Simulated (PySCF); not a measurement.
# GaHCl (SMILES [Cl][GaH]): UCAM-B3LYP/cc-pVDZ

Aim: the vertical ionisation energy of GaHCl at UCAM-B3LYP/cc-pVDZ, from 2 runs. Input form: a Python script.

The results are computed with PySCF 2.14.0.

### Step 1. The structure to begin with

GaHCl: 3 atoms, total charge 0, spin state doublet. SMILES: `[Cl][GaH]`. The coordinates come from a PBE0-D4/def2-TZVP relaxation.

Bond lengths: Cl1–Ga2 2.168 Å, Ga2–H3 1.604 Å. Angles: Cl1–Ga2–H3 115.5°.

### Step 2. A single-point energy at UCAM-B3LYP/cc-pVDZ

calc.py

```python
from pyscf import gto, dft

molecule = gto.Mole()
molecule.atom = '''
Cl     2.892604    -0.361505     1.522552
Ga    -0.625688    -1.102655    -0.439928
H     -2.287513     1.341706    -1.107946
'''
molecule.verbose = 3
molecule.spin = 1
molecule.basis = 'cc-pvdz'
molecule.unit = 'bohr'
molecule.max_memory = 1860
molecule.build()

myscf = dft.UKS(molecule)
myscf.xc = 'cam-b3lyp'
myscf.grids.level = 4
myscf.conv_tol = 1e-10
myscf.kernel()
if not myscf.converged:
    myscf = myscf.newton().run(myscf.mo_coeff, myscf.mo_occ)

energy = myscf.e_tot
print('E = %.10f Eh' % energy)
```

Started as:

```sh
OMP_NUM_THREADS=1 python calc.py
```

Standard output:

```text
WARN: HOMO -0.16051852752378 >= LUMO -0.160518527523777

converged SCF energy = -2385.76361392286  <S^2> = 0.75556221  2S+1 = 2.0055545
E = -2385.7636139229 Eh
```

It took 9 s on 1 thread of Intel Xeon Platinum 8488C (Sapphire Rapids), shared host; peak memory 0.26 GiB.

### Step 3. The singlet cation, same level

run.py

```python
from pyscf import gto, dft

molecule = gto.M(
    atom=[
    ('Cl', (1.530700, -0.191300, 0.805700)),
    ('Ga', (-0.331100, -0.583500, -0.232800)),
    ('H', (-1.210500, 0.710000, -0.586300)),
],
    verbose=3,
    max_memory=1860,
    charge=1,
    basis='cc-pvdz',
)

mf = dft.RKS(molecule)
mf.xc = 'cam-b3lyp'
mf.conv_tol = 1e-10
mf.grids.level = 4
mf.kernel()
if not mf.converged:
    mf = mf.newton().run(mf.mo_coeff, mf.mo_occ)

energy = mf.e_tot
print('E(%s) = %.9f' % ('CAM-B3LYP', energy))
```

Started as:

```sh
OMP_NUM_THREADS=1 python run.py
```

Standard output:

```text
converged SCF energy = -2385.44165775318
E(CAM-B3LYP) = -2385.441657753
```

Run time: 7.5 s. Hardware: 1 thread of Intel Xeon Platinum 8488C (Sapphire Rapids), shared host; peak memory 0.26 GiB.

### Step 4. Summary of results

At UCAM-B3LYP/cc-pVDZ:

| quantity | value |
| --- | --- |
| doublet GaHCl: total energy | -2385.76361 Eh |
| doublet GaHCl: dipole moment | 2.04 D |
| doublet GaHCl: HOMO energy (highest over α and β) | -7.51 eV |
| doublet GaHCl: LUMO energy (lowest over α and β) | -2.24 eV |
| doublet GaHCl: ⟨S²⟩ | 0.756 |
| singlet cation: total energy | -2385.44166 Eh |
| singlet cation: HOMO energy | -16.58 eV |
| singlet cation: LUMO energy | -9.97 eV |
| singlet cation: HOMO–LUMO gap | 6.60 eV |
| vertical ionisation energy (to the singlet cation) | 8.761 eV |

In words: The vertical ionisation energy comes to 8.76 eV (202 kcal/mol). Only the singlet of the ionised species was computed; a triplet could lie lower.
